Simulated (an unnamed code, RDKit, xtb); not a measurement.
**C6H9NS: which of the isomers drawn lies lowest?**

Which of a sample of isomers of C6H9NS is the most stable in the gas at 298.15 K, and what are its properties? The sample is small against all isomers, and the most stable one of this formula need not be in it.

Plan: many cheap relaxations first (GFN2-xTB), then density-functional screening, relaxation at PBE-D3(BJ)/def2-SVP, vibrations (at GFN2-xTB) and a final energy. The numbers are computed, not measured.

### 1 Candidates

Isomers were taken from a list of plausible structures; this is a sample, not all of them. That gives 4 candidates.

| label | SMILES | spin |
| --- | --- | --- |
| c030 | C#C[C@@H](N)CC(=C)S | singlet |
| c491 | C#C[C@@H](N)/C=C(/C)S | singlet |
| c618 | C#C[C@@H](N)/C=C(\C)S | singlet |
| c768 | C#C[C@@H](N)CC(C)=S | singlet |

Candidates are built by distance geometry, with a force field where one applies, in up to four conformers (letters a to d).

### 2 Search with GFN2-xTB

All 15 starts are relaxed the same way. One of them, c491c (taken from a list of tautomers, embedded by distance geometry and MMFF94), in full:

start.xyz reads:

```xyz
17
c491c
C     -1.955273    -2.227845    -0.985576
C     -1.185222    -1.351012    -1.323007
C     -0.269307    -0.268580    -1.767715
C     -0.420121     0.929529    -0.797235
C      0.366953     1.274434     0.207767
C      0.107719     2.521485     1.012224
N     -0.607987     0.146137    -3.114027
S      1.707016     0.333541     0.751213
H     -2.574839    -2.992821    -0.678160
H      0.755368    -0.645344    -1.742386
H     -0.422776    -0.637069    -3.718623
H     -1.593154     0.320239    -3.202948
H     -1.230527     1.546830    -1.036722
H     -0.768721     3.069126     0.550944
H      1.014375     3.224129     0.951014
H     -0.085855     2.327877     1.995905
H      1.305374    -0.863927     0.473650
```

Launch:

```console
$ xtb start.xyz --gfn 2 --opt
```

Output, cut to the lines that bear on the results:

```text
* xtb version 6.7.1
[...]
          :  # basis functions                  47          :
[...]
          :  # electrons                        44          :
[...]
          :  Hamiltonian                  GFN2-xTB          :
[...]
          :  net charge                          0          :
          :  unpaired electrons                  0          :
[...]
   *** convergence criteria satisfied after 12 iterations ***
[...]
   *** GEOMETRY OPTIMIZATION CONVERGED AFTER 22 ITERATIONS ***
[...]
   *** convergence criteria satisfied after 3 iterations ***
[...]
         ::                     SUMMARY                     ::
         :::::::::::::::::::::::::::::::::::::::::::::::::::::
         :: total energy             -23.490245313770 Eh    ::
         :: gradient norm              0.000459525556 Eh/a0 ::
         :: HOMO-LUMO gap              4.060717610836 eV    ::
         ::.................................................::
         :: SCC energy               -23.879480994873 Eh    ::
         :: -> isotropic ES            0.016320882690 Eh    ::
         :: -> anisotropic ES          0.003674438034 Eh    ::
         :: -> anisotropic XC          0.021523620100 Eh    ::
         :: -> dispersion             -0.013305580508 Eh    ::
         :: repulsion energy           0.389235681103 Eh    ::
         :: add. restraining           0.000000000000 Eh    ::
         :: total charge              -0.000000000000 e     ::
         :::::::::::::::::::::::::::::::::::::::::::::::::::::
[...]
        22        2.0000           -0.3652966              -9.9402 (HOMO)
        23                         -0.2160680              -5.8795 (LUMO)
[...]
     #   Z          covCN         q      C6AA      α(0)
     1   6 C        1.909    -0.107    34.082     9.428
     2   6 C        1.973    -0.047    32.322     9.181
     3   6 C        3.787     0.081    19.252     6.249
     4   6 C        2.941    -0.067    29.674     8.934
     5   6 C        2.932     0.050    26.879     8.503
     6   6 C        3.806    -0.107    22.529     6.757
     7   7 N        2.635    -0.332    28.545     7.935
     8  16 S        1.985    -0.256   152.079    20.756
     9   1 H        0.928     0.074     2.045     2.236
    10   1 H        0.923     0.052     2.290     2.366
    11   1 H        0.860     0.137     1.491     1.913
    12   1 H        0.860     0.141     1.466     1.897
    13   1 H        0.926     0.050     2.324     2.384
    14   1 H        0.925     0.046     2.371     2.408
[...]
     #   Z sym  total        # sym  WBO       # sym  WBO       # sym  WBO
 ---------------------------------------------------------------------------
     1   6 C    3.972 --     2 C    2.881     9 H    0.969
     2   6 C    3.973 --     1 C    2.881     3 C    1.005
     3   6 C    3.986 --     2 C    1.005     7 N    1.002     4 C    0.984
                            10 H    0.935
     4   6 C    3.981 --     5 C    1.841     3 C    0.984    13 H    0.952
     5   6 C    3.961 --     4 C    1.841     8 S    1.035     6 C    1.028
     6   6 C    3.994 --     5 C    1.028    14 H    0.981    16 H    0.971
                            15 H    0.969
     7   7 N    3.024 --     3 C    1.002    11 H    0.967    12 H    0.966
     8  16 S    2.152 --     5 C    1.035    17 H    0.941
     9   1 H    0.994 --     1 C    0.969
    10   1 H    0.997 --     3 C    0.935
    11   1 H    0.981 --     7 N    0.967
[...]
molecular dipole:
                 x           y           z       tot (Debye)
 q only:       -0.348       0.077      -0.276
   full:       -0.761      -0.238      -0.392       2.258
molecular quadrupole (traceless):
[...]
          | TOTAL ENERGY              -23.490245313770 Eh   |
          | GRADIENT NORM               0.000459525556 Eh/α |
          | HOMO-LUMO GAP               4.060717610836 eV   |
           -------------------------------------------------
[...]
```

### 3 Distinct minima at GFN2-xTB

15 of the 15 relaxations converged. 15 distinct structures remain:

```
label  start           SMILES after     spin  energy (kcal/mol)
c768c  drawn    C#C[C@@H](N)CC(C)=S  singlet                0.0
c768a  drawn    C#C[C@@H](N)CC(C)=S  singlet                0.9
c768b  drawn    C#C[C@@H](N)CC(C)=S  singlet                0.9
c768d  drawn    C#C[C@@H](N)CC(C)=S  singlet                1.7
c618a  drawn  C#C[C@@H](N)/C=C(\C)S  singlet                5.9
c491c  drawn  C#C[C@@H](N)/C=C(/C)S  singlet                6.0
c491b  drawn  C#C[C@@H](N)/C=C(/C)S  singlet                6.3
c618b  drawn  C#C[C@@H](N)/C=C(\C)S  singlet                6.8
c491d  drawn  C#C[C@@H](N)/C=C(/C)S  singlet                6.8
c618c  drawn  C#C[C@@H](N)/C=C(\C)S  singlet                7.5
c491a  drawn  C#C[C@@H](N)/C=C(/C)S  singlet                7.7
c030b  drawn    C#C[C@@H](N)CC(=C)S  singlet                7.7
c030d  drawn    C#C[C@@H](N)CC(=C)S  singlet                8.0
c030c  drawn    C#C[C@@H](N)CC(=C)S  singlet                8.9
c030a  drawn    C#C[C@@H](N)CC(=C)S  singlet                9.0
```

### 4 Screening with a density functional

A choice of the minima (the low ones first, few conformers of a pattern, up to a cap) and the lowest that fell apart get a single point at r2SCAN-D4/def2-SVP on the tight-binding geometry, and one at HF/STO-3G for comparison. Some singlets are also tried as triplets at the same geometry (label ending in t). Within 40 kcal/mol but not screened, among others: c768b, c768d, c491d, c618c, c491a, c030c, c030a. The first, c768c:

input.yaml reads:

```yaml
crystal:
  periodic: [false, false, false]
  atoms:
    - symbol: C
      position_ang: [-3.027353, -1.703218, 0.473431]
    - symbol: C
      position_ang: [-2.164118, -0.891799, 0.301243]
    - symbol: C
      position_ang: [-1.052351, 0.047415, 0.204167]
    - symbol: C
      position_ang: [-0.204727, -0.308741, -1.045476]
    - symbol: C
      position_ang: [0.732430, 0.807375, -1.369939]
    - symbol: C
      position_ang: [1.963014, 0.903046, -0.549482]
    - symbol: "N"
      position_ang: [-0.213884, 0.047299, 1.396400]
    - symbol: S
      position_ang: [0.361272, 1.899534, -2.516172]
    - symbol: H
      position_ang: [-3.808232, -2.396427, 0.578205]
    - symbol: H
      position_ang: [-1.453333, 1.061195, 0.074213]
    - symbol: H
      position_ang: [0.054185, -0.902576, 1.635763]
    - symbol: H
      position_ang: [-0.712869, 0.441002, 2.185744]
    - symbol: H
      position_ang: [-0.887104, -0.476402, -1.879960]
    - symbol: H
      position_ang: [0.345014, -1.229199, -0.835358]
    - symbol: H
      position_ang: [2.582452, 0.017023, -0.693302]
    - symbol: H
      position_ang: [2.537324, 1.789534, -0.803178]
    - symbol: H
      position_ang: [1.668797, 0.925867, 0.502924]
basis:
  gaussian:
    orbitals: def2-SVP
output: {orbitals: {seedname: orbitals}}
scf:
  lower_state_search: "off"
hamiltonian:
  xc: r2scan
  dispersion: d4
```

Launch:

```console
$ dft run input.yaml --threads 2 --pin off --max-ram 5220MiB --events-out events.jsonl --progress --plain --runs-dir runs
```

Output, cut to the lines that bear on the results:

```text
Warning: RAYON_NUM_THREADS=2 ignored (pool sized by the plan → 2); use --threads N
Functional definition: r2SCAN
  name "r2SCAN"
[...]
1847 factors; their error is unknown
[...]
mean field -18676.87458824 eV, -686.3624814776 hartree, gradient 3.1e-6 eV, S^2 0.000000; 0 other end points of the search recorded, 0 dependent functions left out
reference -18676.87459967 eV, -686.3624818974 hartree; 34, 34 occupied and 127, 127 virtual orbitals, 1847 factors
Total energy: -18676.99857213 eV, -686.3670378014 hartree
Checks for a lower state left out: stability, starts, cluster_reference, orbital_swaps, neighbouring_geometries, increment
```

It took 2 s on 2 threads of Intel Xeon 6975P-C (Granite Rapids), shared host; peak memory 0.23 GiB.

Relative energies in kcal/mol, each column from its lowest structure that stays in one piece:

```
 label                 SMILES     spin  GFN2-xTB  HF/STO-3G  r2SCAN-D4/def2-SVP
 c768c    C#C[C@@H](N)CC(C)=S  singlet       0.0        1.3                 0.0
 c768a    C#C[C@@H](N)CC(C)=S  singlet       0.9        1.7                 0.2
 c491c  C#C[C@@H](N)/C=C(/C)S  singlet       6.0        1.7                 4.8
 c030d    C#C[C@@H](N)CC(=C)S  singlet       8.0        3.5                 5.5
 c491b  C#C[C@@H](N)/C=C(/C)S  singlet       6.3        0.0                 5.6
 c618b  C#C[C@@H](N)/C=C(\C)S  singlet       6.8        0.9                 7.1
 c618a  C#C[C@@H](N)/C=C(\C)S  singlet       5.9        0.8                 7.5
 c030b    C#C[C@@H](N)CC(=C)S  singlet       7.7        1.9                 7.7
c768ct    C#C[C@@H](N)CC(C)=S  triplet         –          –                47.3
c491ct  C#C[C@@H](N)/C=C(/C)S  triplet         –          –                92.5
```

### 5 Third filter: density-functional geometries

4 candidates are relaxed at PBE-D3(BJ)/def2-SVP (chosen among the lowest in one piece, one conformer a pattern). The first, c768c:

input.yaml reads:

```yaml
crystal:
  periodic: [false, false, false]
  atoms:
    - {symbol: C, position_ang: [-3.027353, -1.703218, 0.473431]}
    - {symbol: C, position_ang: [-2.164118, -0.891799, 0.301243]}
    - {symbol: C, position_ang: [-1.052351, 0.047415, 0.204167]}
    - {symbol: C, position_ang: [-0.204727, -0.308741, -1.045476]}
    - {symbol: C, position_ang: [0.732430, 0.807375, -1.369939]}
    - {symbol: C, position_ang: [1.963014, 0.903046, -0.549482]}
    - {symbol: N, position_ang: [-0.213884, 0.047299, 1.396400]}
    - {symbol: S, position_ang: [0.361272, 1.899534, -2.516172]}
    - {symbol: H, position_ang: [-3.808232, -2.396427, 0.578205]}
    - {symbol: H, position_ang: [-1.453333, 1.061195, 0.074213]}
    - {symbol: H, position_ang: [0.054185, -0.902576, 1.635763]}
    - {symbol: H, position_ang: [-0.712869, 0.441002, 2.185744]}
    - {symbol: H, position_ang: [-0.887104, -0.476402, -1.879960]}
    - {symbol: H, position_ang: [0.345014, -1.229199, -0.835358]}
    - {symbol: H, position_ang: [2.582452, 0.017023, -0.693302]}
    - {symbol: H, position_ang: [2.537324, 1.789534, -0.803178]}
    - {symbol: H, position_ang: [1.668797, 0.925867, 0.502924]}
basis:
  gaussian:
    orbitals: def2-SVP
relax:
  f_tol: 0.006
hamiltonian:
  xc: pbe
  dispersion: d3bj
scf:
  lower_state_search: off
```

Launch:

```console
$ dft run input.yaml --threads 2 --pin off --max-ram 5220MiB --events-out events.jsonl --progress --plain --runs-dir runs
```

Output, cut to the lines that bear on the results:

```text
Warning: RAYON_NUM_THREADS=2 ignored (pool sized by the plan → 2); use --threads N
[...]
Functional definition: PBE
  name "PBE"
[...]
1847 factors; their error is unknown
[...]
mean field -18667.41719074 eV, -686.0149285299 hartree, gradient 8.9e-6 eV, S^2 0.000000; 0 other end points of the search recorded, 0 dependent functions left out
[...]
reference -18667.41722944 eV, -686.0149299521 hartree; 34, 34 occupied and 127, 127 virtual orbitals, 1847 factors
relax step   1: F+E_penalty+E_count = -18667.89451819 eV  Δ(F+E_penalty+E_count) = +0.000e0 eV  max|allowed force component| = 1.603e0 eV/Å  Δτ_max = 0.0000 Å  (22 SCF iters, accepted)
[...]
relax step   4: F+E_penalty+E_count = -18668.05537012 eV  Δ(F+E_penalty+E_count) = -2.315e-3 eV  max|allowed force component| = 8.223e-2 eV/Å  Δτ_max = 0.0325 Å  (22 SCF iters, accepted)
[...]
Atom 8 at    -3.772243    -2.615718     0.599236 Å, force    -0.000117    -0.000252     0.000158 eV/Å
Atom 9 at    -1.610653     1.019024    -0.049352 Å, force     0.000501    -0.000194     0.000035 eV/Å
Atom 10 at    -0.056769    -0.691382     1.775417 Å, force     0.000354    -0.001975     0.001444 eV/Å
Atom 11 at    -0.939785     0.635341     2.150272 Å, force    -0.000867     0.000118     0.001463 eV/Å
Atom 12 at    -0.829087    -0.441611    -1.899700 Å, force    -0.000012    -0.000251    -0.000104 eV/Å
Atom 13 at     0.367231    -1.200776    -0.790760 Å, force    -0.000100     0.000286    -0.000562 eV/Å
Atom 14 at     2.615344    -0.150584    -0.937953 Å, force    -0.000138    -0.000046    -0.000027 eV/Å
Atom 15 at     2.744873     1.662344    -0.914441 Å, force     0.000423    -0.000080    -0.000137 eV/Å
Atom 16 at     1.940875     0.753997     0.443403 Å, force    -0.000076    -0.000027    -0.000325 eV/Å
Dipole moment:     0.000874    -0.490653     0.472134 e Å
Checks for a lower state left out: stability, starts, cluster_reference, orbital_swaps, neighbouring_geometries, increment
```

Run time: 26 s. Hardware: 2 threads of Intel Xeon 6975P-C (Granite Rapids), shared host; peak memory 0.23 GiB.

Energy change by step (eV): 0.0000, -0.1464, -0.1585, -0.1609, -0.1632, -0.1652, -0.1675, -0.1685, -0.1690, -0.1694, -0.1694, -0.1695, -0.1696, -0.1696, -0.1696.

After the run. Bond lengths: C1–C2 1.224 Å, C2–C3 1.472 Å, C3–C4 1.556 Å, C4–C5 1.516 Å, C5–C6 1.497 Å, C3–N7 1.470 Å, C5–S8 1.644 Å, C1–H9 1.081 Å, C3–H10 1.113 Å, N7–H11 1.030 Å, N7–H12 1.028 Å, C4–H13 1.106 Å, C4–H14 1.111 Å, C6–H15 1.112 Å, C6–H16 1.104 Å, C6–H17 1.114 Å. Some angles: C1–C2–C3 177.2°, C2–C3–C4 110.7°, C2–C3–N7 113.4°, C4–C3–N7 110.5°, C3–C4–C5 111.3°, C4–C5–C6 116.1°, C4–C5–S8 120.5°, C6–C5–S8 123.2°, C2–C1–H9 179.3°, C2–C3–H10 108.5°.

### 6 The relaxed candidates

```csv
label,spin,r2SCAN-D4/def2-SVP (kcal/mol),"PBE-D3(BJ)/def2-SVP, relaxed (kcal/mol)",time
c768c,singlet,0.0,0.0,26 s
c491c,singlet,4.8,4.8,20 s
c030d,singlet,5.5,5.4,22 s
c618b,singlet,7.1,7.2,16 s
```

c768c: Bond lengths: C1–C2 1.224 Å, C2–C3 1.472 Å, C3–C4 1.556 Å, C4–C5 1.516 Å, C5–C6 1.497 Å, C3–N7 1.470 Å, C5–S8 1.644 Å, C1–H9 1.081 Å, C3–H10 1.113 Å, N7–H11 1.030 Å, N7–H12 1.028 Å, C4–H13 1.106 Å, C4–H14 1.111 Å, C6–H15 1.112 Å, C6–H16 1.104 Å, C6–H17 1.114 Å. Some angles: C1–C2–C3 177.2°, C2–C3–C4 110.7°, C2–C3–N7 113.4°, C4–C3–N7 110.5°, C3–C4–C5 111.3°, C4–C5–C6 116.1°, C4–C5–S8 120.5°, C6–C5–S8 123.2°, C2–C1–H9 179.3°, C2–C3–H10 108.5°.

c491c: Bond lengths: C1–C2 1.226 Å, C2–C3 1.481 Å, C3–C4 1.518 Å, C4–C5 1.353 Å, C5–C6 1.505 Å, C3–N7 1.469 Å, C5–S8 1.784 Å, C1–H9 1.081 Å, C3–H10 1.118 Å, N7–H11 1.028 Å, N7–H12 1.030 Å, C4–H13 1.103 Å, C6–H14 1.107 Å, C6–H15 1.111 Å, C6–H16 1.110 Å, S8–H17 1.367 Å. Some angles: C1–C2–C3 177.7°, C2–C3–C4 112.1°, C2–C3–N7 113.4°, C4–C3–N7 109.7°, C3–C4–C5 126.2°, C4–C5–C6 123.2°, C4–C5–S8 123.8°, C6–C5–S8 113.0°, C2–C1–H9 179.5°, C2–C3–H10 106.6°.

c030d: Bond lengths: C1–C2 1.225 Å, C2–C3 1.478 Å, C3–C4 1.554 Å, C4–C5 1.512 Å, C5–C6 1.353 Å, C3–N7 1.464 Å, C5–S8 1.784 Å, C1–H9 1.081 Å, C3–H10 1.114 Å, N7–H11 1.030 Å, N7–H12 1.028 Å, C4–H13 1.108 Å, C4–H14 1.108 Å, C6–H15 1.100 Å, C6–H16 1.101 Å, S8–H17 1.365 Å. Some angles: C1–C2–C3 176.4°, C2–C3–C4 113.2°, C2–C3–N7 114.1°, C4–C3–N7 109.4°, C3–C4–C5 114.3°, C4–C5–C6 122.3°, C4–C5–S8 118.4°, C6–C5–S8 119.3°, C2–C1–H9 179.6°, C2–C3–H10 106.2°.

c618b: Bond lengths: C1–C2 1.223 Å, C2–C3 1.471 Å, C3–C4 1.518 Å, C4–C5 1.357 Å, C5–C6 1.507 Å, C3–N7 1.477 Å, C5–S8 1.784 Å, C1–H9 1.081 Å, C3–H10 1.113 Å, N7–H11 1.030 Å, N7–H12 1.030 Å, C4–H13 1.104 Å, C6–H14 1.110 Å, C6–H15 1.110 Å, C6–H16 1.106 Å, S8–H17 1.362 Å. Some angles: C1–C2–C3 177.7°, C2–C3–C4 110.0°, C2–C3–N7 109.9°, C4–C3–N7 113.8°, C3–C4–C5 126.6°, C4–C5–C6 126.2°, C4–C5–S8 123.0°, C6–C5–S8 110.8°, C2–C1–H9 179.1°, C2–C3–H10 107.1°.

### 7 Are they minima? Harmonic frequencies

The lowest few go on as finalists. In this search the thermal terms come from GFN2-xTB at its own nearest minimum. The first, c768c:

start.xyz reads:

```xyz
17
c768c
C     -3.017775    -1.852561     0.469040
C     -2.173282    -0.979945     0.315918
C     -1.125646     0.046153     0.190733
C     -0.190526    -0.265615    -1.013429
C      0.753753     0.887828    -1.290227
C      2.107404     0.797943    -0.657510
N     -0.339695     0.232670     1.419466
S      0.246498     2.193819    -2.150890
H     -3.772243    -2.615718     0.599236
H     -1.610653     1.019024    -0.049352
H     -0.056769    -0.691382     1.775417
H     -0.939785     0.635341     2.150272
H     -0.829087    -0.441611    -1.899700
H      0.367231    -1.200776    -0.790760
H      2.615344    -0.150584    -0.937953
H      2.744873     1.662344    -0.914441
H      1.940875     0.753997     0.443403
```

Launch:

```console
$ xtb start.xyz --gfn 2 --ohess tight
```

Output, cut to the lines that bear on the results:

```text
* xtb version 6.7.1
[...]
          :  # basis functions                  47          :
[...]
          :  # electrons                        44          :
[...]
          :  Hamiltonian                  GFN2-xTB          :
[...]
          :  net charge                          0          :
          :  unpaired electrons                  0          :
[...]
   *** convergence criteria satisfied after 12 iterations ***
[...]
   *** GEOMETRY OPTIMIZATION CONVERGED AFTER 19 ITERATIONS ***
[...]
   *** convergence criteria satisfied after 3 iterations ***
[...]
         ::                     SUMMARY                     ::
         :::::::::::::::::::::::::::::::::::::::::::::::::::::
         :: total energy             -23.499808146323 Eh    ::
         :: gradient norm              0.000734484874 Eh/a0 ::
         :: HOMO-LUMO gap              1.637343023366 eV    ::
         ::.................................................::
         :: SCC energy               -23.878574046164 Eh    ::
         :: -> isotropic ES            0.019278468927 Eh    ::
         :: -> anisotropic ES          0.000241569006 Eh    ::
         :: -> anisotropic XC          0.022567914031 Eh    ::
         :: -> dispersion             -0.013002384481 Eh    ::
         :: repulsion energy           0.378765899842 Eh    ::
         :: add. restraining           0.000000000000 Eh    ::
         :: total charge               0.000000000000 e     ::
         :::::::::::::::::::::::::::::::::::::::::::::::::::::
[...]
        22        2.0000           -0.3479775              -9.4689 (HOMO)
        23                         -0.2878062              -7.8316 (LUMO)
[...]
molecular dipole:
                 x           y           z       tot (Debye)
 q only:        0.180      -0.786       1.119
   full:       -0.044      -1.183       1.444       4.746
molecular quadrupole (traceless):
[...]
          | TOTAL ENERGY              -23.499808146322 Eh   |
          | TOTAL ENTHALPY            -23.354942679722 Eh   |
          | TOTAL FREE ENERGY         -23.400871078271 Eh   |
          | GRADIENT NORM               0.000734509103 Eh/α |
[...]
```

### 8 Thermal terms of the finalists

As xtb prints them, at 298.15 K, with its own treatment of low modes:

```csv
label,SMILES,spin,lowest mode (cm⁻¹),zero-point (kcal/mol),G − E (kcal/mol)
c768c,C#C[C@@H](N)CC(C)=S,singlet,45,84.1,62.1
c491c,C#C[C@@H](N)/C=C(/C)S,singlet,48,81.6,59.3
c030d,C#C[C@@H](N)CC(=C)S,singlet,38,82.0,60.0
c618b,C#C[C@@H](N)/C=C(\C)S,singlet,10,81.5,58.7
```

(Continued in part 2 of 2.)
